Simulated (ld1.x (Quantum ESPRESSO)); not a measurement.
# Nd: generating and testing a TM potential

Do these settings give a usable potential? It is generated, then checked for transferability, scattering, ghosts and hardness.

Method: ld1.x (Quantum ESPRESSO) 7.5, PBE, scalar-relativistic.

### 1 Settings

Typed settings, in words:

```
element                 : neodymium (Nd, Z = 60)
type                    : norm-conserving Troullier–Martins (Kleinman–Bylander form)
frozen core             : [Xe]
valence charge          : 6
reference configuration : 4f4 5d0 6s2 6p0
partial waves           : 6s (bound): rc 3.20 bohr; 6p (bound, empty): rc 3.65 bohr; 5d (bound, empty): rc 2.90 bohr; 4f (bound): rc 1.35 bohr
local potential         : all-electron potential smoothed inside 1.25 bohr (lloc = -1)
core correction         : a·sin(br)/r model core inside 1.40 bohr
```

The outer shells as boxes (Hund's rule for the drawing; the calculation is spin-unpolarised):

```
[Xe] core
4f [↑ ][↑ ][↑ ][↑ ][  ][  ][  ]
5d [  ][  ][  ][  ][  ]
6s [↑↓]
6p [  ][  ][  ]
```

### 2 Generating the potential

Contents of Nd.in:

```
 &input
   title='Nd', zed=60., rel=1, dft='PBE', iswitch=3,
   config='[Xe] 4f4 5d0 6s2 6p0',
   nld=4, rlderiv=3.95, eminld=-2.0, emaxld=5.0, deld=0.02
 /
 &inputp
   pseudotype=2, tm=.true., lloc=-1, rcloc=1.25,
   nlcc=.true., rcore=1.40,
   file_pseudopw='Nd.UPF', file_wfcaegen='ae.wfc', file_wfcncgen='nc.wfc', file_beta='beta', file_chi='chi'
 /
4
6S  1  0   2.00   0.00  3.20  3.20  0.0
6P  2  1   0.00   0.00  3.65  3.65  0.0
5D  3  2   0.00   0.00  2.90  2.90  0.0
4F  4  3   4.00   0.00  1.35  1.35  0.0
 &test
   configts(1)='4f4 5d0 6s2 6p0'
 /
```

Command:

```console
$ ld1.x < Nd.in > Nd.out
```

What the program wrote to Nd.out (without the banner and most projector matrices):

```text
     Program LD1 v.7.5
     --------------------------- All-electron run ----------------------------

     Nd
     scalar relativistic calculation

     atomic number is 60.00
     dft =PBE   lsd =0 sic =0 latt =0  beta=0.20 tr2=1.0E-14
     Exchange-correlation= PBE
                           (   1   4   3   4   0   0   0)
     mesh =1257 r(mesh) = 100.04854 a.u. xmin = -7.00 dx = 0.01250
     1 Ry =  13.60569312 eV, c = 137.03599908

     n l     nl                  e(Ry)          e(Ha)          e(eV)
     1 0     1S 1( 2.00)     -3190.1189     -1595.0594    -43403.7785
     2 0     2S 1( 2.00)      -515.9784      -257.9892     -7020.2431
     2 1     2P 1( 6.00)      -461.2298      -230.6149     -6275.3515
     3 0     3S 1( 2.00)      -111.9436       -55.9718     -1523.0700
     3 1     3P 1( 6.00)       -94.6801       -47.3401     -1288.1884
     4 0     4S 1( 2.00)       -22.2614       -11.1307      -302.8824
     4 1     4P 1( 6.00)       -16.6084        -8.3042      -225.9694
     3 2     3D 1(10.00)       -70.7413       -35.3706      -962.4844
     5 0     5S 1( 2.00)        -2.9740        -1.4870       -40.4628
     5 1     5P 1( 6.00)        -1.6235        -0.8117       -22.0885
     4 2     4D 1(10.00)        -8.5754        -4.2877      -116.6739
     4 3     4F 1( 4.00)        -0.1287        -0.0644        -1.7511
     5 2     5D 1( 0.00)        -0.1409        -0.0705        -1.9173
     6 0     6S 1( 2.00)        -0.2574        -0.1287        -3.5017
     6 1     6P 1( 0.00)        -0.0905        -0.0453        -1.2318

     final scf error:  2.0E-15 reached in  33 iterations

     Etot =  -19247.976099 Ry,   -9623.988049 Ha, -261882.056035 eV

     Ekin =   20487.125564 Ry,   10243.562782 Ha,  278741.543393 eV
     Encl =  -46749.361189 Ry,  -23374.680594 Ha, -636057.462031 eV
     Eh   =    7458.516287 Ry,    3729.258143 Ha,  101478.283748 eV
     Exc  =    -444.256760 Ry,    -222.128380 Ha,   -6044.421145 eV

     normalization and overlap integrals

     s(1S/1S) =  1.000000  <r> =   0.0236  <r2> =    0.0008  r(max) =   0.0151
     s(2S/2S) =  1.000000  <r> =   0.1010  <r2> =    0.0120  r(max) =   0.0857
     s(2P/2P) =  1.000000  <r> =   0.0888  <r2> =    0.0096  r(max) =   0.0693
     s(3S/3S) =  1.000000  <r> =   0.2663  <r2> =    0.0810  r(max) =   0.2449
     s(3P/3P) =  1.000000  <r> =   0.2645  <r2> =    0.0811  r(max) =   0.2389
     s(4S/4S) =  1.000000  <r> =   0.6073  <r2> =    0.4161  r(max) =   0.5659
     s(4P/4P) =  1.000000  <r> =   0.6431  <r2> =    0.4703  r(max) =   0.5875
     s(3D/3D) =  1.000000  <r> =   0.2417  <r2> =    0.0688  r(max) =   0.1956
     s(5S/5S) =  1.000000  <r> =   1.4729  <r2> =    2.4409  r(max) =   1.3240
     s(5P/5P) =  1.000000  <r> =   1.7289  <r2> =    3.3995  r(max) =   1.5003
     s(4D/4D) =  1.000000  <r> =   0.7070  <r2> =    0.5802  r(max) =   0.6176
     s(4F/4F) =  1.000001  <r> =   1.1296  <r2> =    1.8440  r(max) =   0.6657
     s(5D/5D) =  1.000000  <r> =   3.3226  <r2> =   13.7749  r(max) =   2.2382
     s(6S/6S) =  1.000000  <r> =   4.4360  <r2> =   22.3352  r(max) =   3.7835
     s(6P/6P) =  1.000000  <r> =   6.1391  <r2> =   43.2793  r(max) =   5.0438

     ------------------------ End of All-electron run ------------------------

     --------------------- Generating NC pseudopotential ---------------------

      Generating local potential from pseudized AE potential:
      Matching radius rcloc =   1.2500

      Local pseudo, rcloc= 1.259 Estimated cut-off energy=    15.55 Ry

      Computing core charge for nlcc:

       r > 1.41 : true rho core
       r < 1.41 : rho core = a sin(br)/r    a=   6.95  b=   1.61

      Integrated core pseudo-charge :  11.37

      Wfc   6S  rcut= 3.176  Using Troullier-Martins method

      Wfc   6P  rcut= 3.690  Using Troullier-Martins method

      Wfc   5D  rcut= 2.874  Using Troullier-Martins method

      Wfc   4F  rcut= 1.358  Using Troullier-Martins method

     ------------------- End of pseudopotential generation -------------------

     [... the all-electron block is printed once more ...]


     Computing logarithmic derivative in   3.95280
     Computing logarithmic derivative in   3.95280
     Computing the partial wave expansion
     R is outside the sphere for l=    0 j= 0.00
     R is outside the sphere for l=    1 j= 0.00
     R is outside the sphere for l=    2 j= 0.00
     R is outside the sphere for l=    3 j= 0.00

     ---------------------- Testing the pseudopotential ----------------------

     Nd
     scalar relativistic calculation

     atomic number is 60.00   valence charge is  6.00
     dft =PBE   lsd =0 sic =0 latt =0  beta=0.20 tr2=1.0E-14
     mesh =1257 r(mesh) = 100.04854 xmin = -7.00 dx = 0.01250

     n l     nl             e AE (Ry)        e PS (Ry)    De AE-PS (Ry)
     4 3     4F   1( 4.00)       -0.12871       -0.12869       -0.00002
     3 2     5D   1( 0.00)       -0.14092       -0.14092       -0.00000
     1 0     6S   1( 2.00)       -0.25737       -0.25737        0.00000
     2 1     6P   1( 0.00)       -0.09054       -0.09054       -0.00000

     eps = 9.0E-15  iter =  7

     Etot =  -19247.976099 Ry,   -9623.988049 Ha, -261882.056035 eV
     Etotps =   -30.873338 Ry,     -15.436669 Ha,    -420.053159 eV

     Ekin =      85.216438 Ry,      42.608219 Ha,    1159.428705 eV
     Encl =     -84.680650 Ry,     -42.340325 Ha,   -1152.138943 eV
     Ehrt =      18.088094 Ry,       9.044047 Ha,     246.101053 eV
     Ecxc =     -20.141420 Ry,     -10.070710 Ha,    -274.037974 eV
     (Ecc =     -12.388486 Ry,      -6.194243 Ha,    -168.553943 eV)
     Epseu=     -29.355800 Ry,     -14.677900 Ha,    -399.406000 eV

     ---------------------- End of pseudopotential test ----------------------
```

Run time: 2.1 s. Hardware: 1 thread of Neoverse-V1, shared host. (Generation and the later configuration tests together.)

All-electron and pseudo partial waves u(r) = r·R(r), from the program's wave files:

```csv
r (bohr),6p AE,6p PS,6s AE,6s PS
0.182,-0.0695,0.0022,-0.1001,0.0132
0.365,0.0542,0.0087,0.0885,0.0267
0.548,0.0994,0.0189,0.1300,0.0409
0.730,0.0154,0.0318,-0.0284,0.0561
0.912,-0.0863,0.0463,-0.1773,0.0727
1.095,-0.1549,0.0615,-0.2434,0.0913
1.277,-0.1814,0.0764,-0.2311,0.1123
1.460,-0.1734,0.0905,-0.1659,0.1366
1.642,-0.1414,0.1036,-0.0734,0.1648
1.825,-0.0944,0.1164,0.0292,0.1978
2.007,-0.0402,0.1296,0.1290,0.2360
2.190,0.0170,0.1443,0.2204,0.2794
2.372,0.0731,0.1614,0.2992,0.3264
2.555,0.1269,0.1822,0.3655,0.3750
2.738,0.1768,0.2071,0.4191,0.4212
2.920,0.2222,0.2359,0.4607,0.4608
3.102,0.2631,0.2677,0.4919,0.4919
3.285,0.2997,0.3007,0.5142,0.5142
3.468,0.3319,0.3320,0.5286,0.5286
3.650,0.3597,0.3597,0.5361,0.5361
3.832,0.3834,0.3834,0.5378,0.5378
4.015,0.4031,0.4031,0.5343,0.5343
4.198,0.4190,0.4190,0.5265,0.5265
4.380,0.4311,0.4311,0.5151,0.5151
4.562,0.4400,0.4400,0.5008,0.5008
4.745,0.4457,0.4457,0.4840,0.4840
```

### 3 Transferability test

Contents of Nd.test.in:

```
 &input
   title='Nd', zed=60., rel=1, dft='PBE', iswitch=2,
   config='[Xe] 4f4 5d0 6s2 6p0'
 /
 &test
   file_pseudo='Nd.UPF', nconf=8,
   configts(1)='4f4 5d0 6s2 6p0',
   configts(2)='4f4 5d0 6s1 6p0',
   configts(3)='4f4 5d0 6s0 6p0',
   configts(4)='4f3 5d0 6s0 6p0',
   configts(5)='4f4 5d0 6s0 6p1',
   configts(6)='4f4 5d0 6s1.5 6p0',
   configts(7)='4f5 5d0 6s0 6p0',
   configts(8)='4f2 5d0 6s0 6p0'
 /
```

Command:

```console
$ ld1.x < Nd.test.in > Nd.test.out
```

Nd.test.out, the pseudopotential blocks, each with the warnings that came before it:

```text
     ---------------------- Testing the pseudopotential ----------------------

     Nd
     scalar relativistic calculation

     atomic number is 60.00   valence charge is  6.00
     dft =PBE   lsd =0 sic =0 latt =0  beta=0.20 tr2=1.0E-14
     mesh =1257 r(mesh) = 100.04854 xmin = -7.00 dx = 0.01250

     n l     nl             e AE (Ry)        e PS (Ry)    De AE-PS (Ry)
     4 3     4F   1( 4.00)       -0.12871       -0.12869       -0.00002
     3 2     5D   1( 0.00)       -0.14092       -0.14092       -0.00000
     1 0     6S   1( 2.00)       -0.25737       -0.25737        0.00000
     2 1     6P   1( 0.00)       -0.09054       -0.09054       -0.00000

     eps = 6.1E-15  iter =  7

     Etot =  -19247.976098 Ry,   -9623.988049 Ha, -261882.056035 eV
     Etotps =   -30.873337 Ry,     -15.436669 Ha,    -420.053152 eV

     Ekin =      85.216440 Ry,      42.608220 Ha,    1159.428726 eV
     Encl =     -84.680651 Ry,     -42.340325 Ha,   -1152.138950 eV
     Ehrt =      18.088094 Ry,       9.044047 Ha,     246.101053 eV
     Ecxc =     -20.141420 Ry,     -10.070710 Ha,    -274.037974 eV
     (Ecc =     -12.388486 Ry,      -6.194243 Ha,    -168.553943 eV)
     Epseu=     -29.355800 Ry,     -14.677900 Ha,    -399.406007 eV

     ---------------------- End of pseudopotential test ----------------------

     Warning: n=2, l=1 expected 0 nodes, found 1
     ---------------------- Testing the pseudopotential ----------------------

     Nd
     [...]
     n l     nl             e AE (Ry)        e PS (Ry)    De AE-PS (Ry)
     4 3     4F   1( 4.00)       -0.56207       -0.56114       -0.00093
     3 2     5D   1( 0.00)       -0.53759       -0.53922        0.00163
     1 0     6S   1( 1.00)       -0.60255       -0.60391        0.00135
     2 1     6P   1( 0.00)       -0.38499       -0.38499        0.00000

     eps = 7.2E-15  iter =  8

     Etot =  -19247.549946 Ry,   -9623.774973 Ha, -261876.257938 eV
     Etotps =   -30.446556 Ry,     -15.223278 Ha,    -414.246492 eV
     dEtot_ae =       0.426152 Ry
     dEtot_ps =       0.426782 Ry,   Delta E=      -0.000629 Ry

     [...]
     ---------------------- End of pseudopotential test ----------------------

     ---------------------- Testing the pseudopotential ----------------------

     Nd
     [...]
     n l     nl             e AE (Ry)        e PS (Ry)    De AE-PS (Ry)
     4 3     4F   1( 4.00)       -1.07123       -1.07566        0.00444
     3 2     5D   1( 0.00)       -0.99726       -1.00632        0.00906  !
     1 0     6S   1( 0.00)       -0.98448       -0.99278        0.00830  !
     2 1     6P   1( 0.00)       -0.70745       -0.70745        0.00000

     eps = 4.6E-16  iter =  7

     Etot =  -19246.757139 Ry,   -9623.378569 Ha, -261865.471244 eV
     Etotps =   -29.649867 Ry,     -14.824933 Ha,    -403.406989 eV
     dEtot_ae =       1.218960 Ry
     dEtot_ps =       1.223470 Ry,   Delta E=      -0.004511 Ry

     [...]
     ---------------------- End of pseudopotential test ----------------------

     ---------------------- Testing the pseudopotential ----------------------

     Nd
     [...]
     n l     nl             e AE (Ry)        e PS (Ry)    De AE-PS (Ry)
     4 3     4F   1( 3.00)       -2.26253       -2.49347        0.23094  !
     3 2     5D   1( 0.00)       -1.77290       -1.86447        0.09157  !
     1 0     6S   1( 0.00)       -1.56798       -1.59722        0.02924  !
     2 1     6P   1( 0.00)       -1.21126       -1.21126        0.00000

     eps = 1.2E-16  iter =  7

     Etot =  -19245.107187 Ry,   -9622.553593 Ha, -261843.022501 eV
     Etotps =   -27.895961 Ry,     -13.947980 Ha,    -379.543882 eV
     dEtot_ae =       2.868912 Ry
     dEtot_ps =       2.977376 Ry,   Delta E=      -0.108465 Ry

     [...]
     ---------------------- End of pseudopotential test ----------------------

     BEWARE! Errors in PS-KS equations
     ---------------------- Testing the pseudopotential ----------------------

     Nd
     [...]
     n l     nl             e AE (Ry)        e PS (Ry)    De AE-PS (Ry)
     4 3     4F   1( 4.00)       -0.64523       -1.07567        0.43044  !
     3 2     5D   1( 0.00)       -0.60250       -0.78325        0.18075  !
     1 0     6S   1( 0.00)       -0.65042       -0.84555        0.19513  !
     2 1     6P   1( 1.00)       -0.43113       -0.43113        0.00000

     eps = 6.8E-15  iter = 30

     Etot =  -19247.331379 Ry,   -9623.665690 Ha, -261873.284183 eV
     Etotps =   -30.080995 Ry,     -15.040498 Ha,    -409.272793 eV
     dEtot_ae =       0.644719 Ry
     dEtot_ps =       0.792342 Ry,   Delta E=      -0.147623 Ry

     [...]
     ---------------------- End of pseudopotential test ----------------------

     ---------------------- Testing the pseudopotential ----------------------

     Nd
     [...]
     n l     nl             e AE (Ry)        e PS (Ry)    De AE-PS (Ry)
     4 3     4F   1( 4.00)       -0.33488       -0.33389       -0.00099
     3 2     5D   1( 0.00)       -0.33034       -0.33069        0.00035
     1 0     6S   1( 1.50)       -0.42454       -0.42488        0.00035
     2 1     6P   1( 0.00)       -0.23197       -0.23197        0.00000

     eps = 3.6E-16  iter =  9

     Etot =  -19247.806210 Ry,   -9623.903105 Ha, -261879.744587 eV
     Etotps =   -30.703299 Ry,     -15.351649 Ha,    -417.739663 eV
     dEtot_ae =       0.169888 Ry
     dEtot_ps =       0.170038 Ry,   Delta E=      -0.000150 Ry

     [...]
     ---------------------- End of pseudopotential test ----------------------

     BEWARE! Errors in PS-KS equations
     Warning: n=1, l=0 expected 0 nodes, found 4
     Warning: n=3, l=2 expected 0 nodes, found 2
     Warning: n=4, l=3 expected 0 nodes, found 1
     ---------------------- Testing the pseudopotential ----------------------

     Nd
     [...]
     n l     nl             e AE (Ry)        e PS (Ry)    De AE-PS (Ry)
     4 3     4F   1( 5.00)       -0.21911       -0.02791       -0.19120  !
     3 2     5D   1( 0.00)       -0.40307       -0.40307        0.00000
     1 0     6S   1( 0.00)       -0.52008       -0.52008        0.00000
     2 1     6P   1( 0.00)       -0.32879       -0.32879        0.00000

     eps = 3.1E-26  iter =  7

     Etot =  -19247.361664 Ry,   -9623.680832 Ha, -261873.696223 eV
     Etotps =   -12.528036 Ry,      -6.264018 Ha,    -170.452610 eV
     dEtot_ae =       0.614435 Ry
     dEtot_ps =      18.345301 Ry,   Delta E=     -17.730867 Ry

     [...]
     ---------------------- End of pseudopotential test ----------------------

     ---------------------- Testing the pseudopotential ----------------------

     Nd
     [...]
     n l     nl             e AE (Ry)        e PS (Ry)    De AE-PS (Ry)
     4 3     4F   1( 2.00)       -3.65761       -4.19660        0.53899  !
     3 2     5D   1( 0.00)       -2.66043       -2.88459        0.22416  !
     1 0     6S   1( 0.00)       -2.22869       -2.53039        0.30171  !
     2 1     6P   1( 0.00)       -1.79880       -1.79880        0.00000

     eps = 6.6E-18  iter =  7

     Etot =  -19242.158684 Ry,   -9621.079342 Ha, -261802.906073 eV
     Etotps =   -24.569015 Ry,     -12.284507 Ha,    -334.278476 eV
     dEtot_ae =       5.817415 Ry
     dEtot_ps =       6.304322 Ry,   Delta E=      -0.486908 Ry

     [...]
     ---------------------- End of pseudopotential test ----------------------
```

2 tests gave no usable energy difference (4f4 5d0 6s0 6p1; 4f5 5d0 6s0 6p0).

Excitation and ionisation energies from 4f4 5d0 6s2 6p0, with the error of the potential. A star marks tests that logged a warning.

| valence configuration | charge | ΔE all-electron (eV) | error AE − PS (meV) |
| --- | --- | --- | --- |
| 4f4 5d0 6s1 6p0 * | +1 | 5.798 | -8.6 |
| 4f4 5d0 6s0 6p0 | +2 | 16.585 | -61 |
| 4f3 5d0 6s0 6p0 | +3 | 39.034 | -1476 |
| 4f4 5d0 6s1.5 6p0 | +0.5 | 2.311 | -2.0 |
| 4f2 5d0 6s0 6p0 | +4 | 79.150 | -6625 |

### 4 Logarithmic derivatives

Taken from the files of the generation run. The phase is arctan(r·u′/u) with u = r·R, unwrapped, with energies in Ry. A pole is an energy at which the radial function vanishes at the test radius. The pseudo phase is shifted by a multiple of π to meet the all-electron one at the reference energy. Levels narrower than the energy grid can be missing from the poles. The last column is the largest difference on the grid between −1 and +1 Ry.

| channel | radius (bohr) | reference (Ry) | poles AE | poles PS | window around the reference with phases within 0.05 rad (Ry) | largest difference near zero (rad) |
| --- | --- | --- | --- | --- | --- | --- |
| s | 3.95 | -0.26 | 0.75, 4.84 | 0.71, 3.76 | below 1.5 | 0.012 |
| p | 3.95 | -0.09 | -1.60, 1.50 | 0.28, 2.00 | -1.4 to 0.0 | 2.968 |
| d | 3.95 | -0.14 | 0.15, 2.93 | 0.15, 2.76 | below 1.1 | 0.012 |
| f | 3.95 | -0.13 | -0.11, 1.93 | -0.11, 1.94 | below 3.0 | 0.013 |

Phases (rad) along the scan:

```csv
E (Ry),p AE,p PS,s AE,s PS
-2.00,1.355,-1.765,1.363,1.368
-1.52,-1.711,-1.797,1.318,1.318
-1.04,-1.826,-1.850,1.224,1.224
-0.56,-1.943,-1.959,0.900,0.899
-0.08,-2.338,-2.338,-0.919,-0.921
0.40,-4.037,-5.841,-1.462,-1.467
0.88,-4.549,-7.517,-1.599,-1.612
1.36,-4.687,-7.739,-1.693,-1.728
1.84,-4.767,-7.832,-1.822,-1.992
2.32,-4.847,-7.896,-2.253,-3.949
2.80,-4.987,-7.964,-4.073,-4.533
3.28,-5.617,-8.081,-4.497,-4.651
3.76,-7.389,-8.590,-4.609,-4.712
4.24,-7.674,-10.543,-4.666,-4.761
4.72,-7.764,-10.832,-4.704,-4.819
```

### 5 Plane-wave convergence, by spherical Bessel functions

This step uses the generator's waves and projectors in a separate script. Basis: spherical Bessel functions vanishing at 20 bohr, q² up to the cutoff; potential fixed at the reference.

All-electron valence levels (Ry): 6s -0.2574, 6p -0.0905, 5d -0.1409, 4f -0.1287. The lowest levels of each channel (Ry) by cutoff; the last column sums, over occupied levels, occupation times the distance from the level at 400 Ry. A positive value at high cutoff is not a bound level.

```csv
cutoff (Ry),s #1,s #2,s #3,p #1,p #2,d #1,f #1,Σ f·Δε (mRy)
8,-10.1089,-0.2571,0.0011,-2.1284,-0.0903,-0.1234,0.0890,871.2
15,-13.7876,-0.2573,0.0006,-4.7538,-0.0905,-0.1405,0.0889,870.7
25,-16.0738,-0.6833,-0.2574,-6.6978,-0.0905,-0.1409,0.0889,870.6
40,-17.1124,-1.7295,-0.2574,-7.7222,-0.0905,-0.1409,0.0889,870.5
55,-17.2989,-2.0617,-0.2574,-8.0128,-0.0905,-0.1409,0.0889,870.4
80,-17.3399,-2.1715,-0.2574,-8.0913,-0.0905,-0.1409,0.0888,870.2
110,-17.3436,-2.1847,-0.2574,-8.0972,-0.0905,-0.1409,0.0854,856.6
160,-17.3438,-2.1854,-0.2574,-8.0975,-0.0905,-0.1409,-0.1197,36.2
200,-17.3438,-2.1854,-0.2574,-8.0975,-0.0905,-0.1409,-0.1282,2.0
230,-17.3438,-2.1854,-0.2574,-8.0975,-0.0905,-0.1409,-0.1285,1.0
260,-17.3438,-2.1854,-0.2574,-8.0975,-0.0905,-0.1409,-0.1285,0.8
350,-17.3438,-2.1854,-0.2574,-8.0975,-0.0905,-0.1409,-0.1287,0.0
400,-17.3438,-2.1854,-0.2574,-8.0975,-0.0905,-0.1409,-0.1287,0.0
```

The sum stays within 10 mRy from 200 Ry and within 1 mRy from 260 Ry. The sum leaves out empty levels, which can need more. Ghost test: ghost states, bound below the all-electron valence or empty levels of the same l: s at -236.0 eV, p at -110.2 eV, s at -29.7 eV.

### 6 What came out

```
                                                quantity                                              value
               cutoffs for 10 and 1 mRy, occupied levels                                  200 Ry and 260 Ry
                                            bound ghosts   s at -235.97 eV, p at -110.17 eV, s at -29.73 eV
                            largest test error (AE − PS)  -6625 meV, for 4f2 5d0 6s0 6p0 (2 tests unsolved)
largest phase difference near zero energy, channels read                                          2.968 rad
```

In words: It has a bound ghost (s, p), a state that the atom doesn't have, and that rules the file out. The worst unpolarised test, 4f2 5d0 6s0 6p0, is off by 6625 meV on 79.1 eV; by total energies transferability rates as poor. That test lies far up in energy; among those under 40 eV, nearer to bonding, the largest error is 1476 meV. Of the tests 2 gave no usable energy difference, which is a warning in itself. The potential is very hard: the looser tolerance needs 200 Ry. The slowest occupied level is 4f: taken alone it needs 200 Ry to come within 1 mRy, against 8 Ry for 6s. Of the channels read, p scatters worst near zero energy, by up to 2.97 rad. A step near π is an extra or missing state, not a misfit of shape. The pseudo curves have a pole with no partner nearby in the atom's: p at 0.28 Ry. At positive energy that is a spurious or a displaced resonance. These are tests on the free atom; a crystal test is still owed.
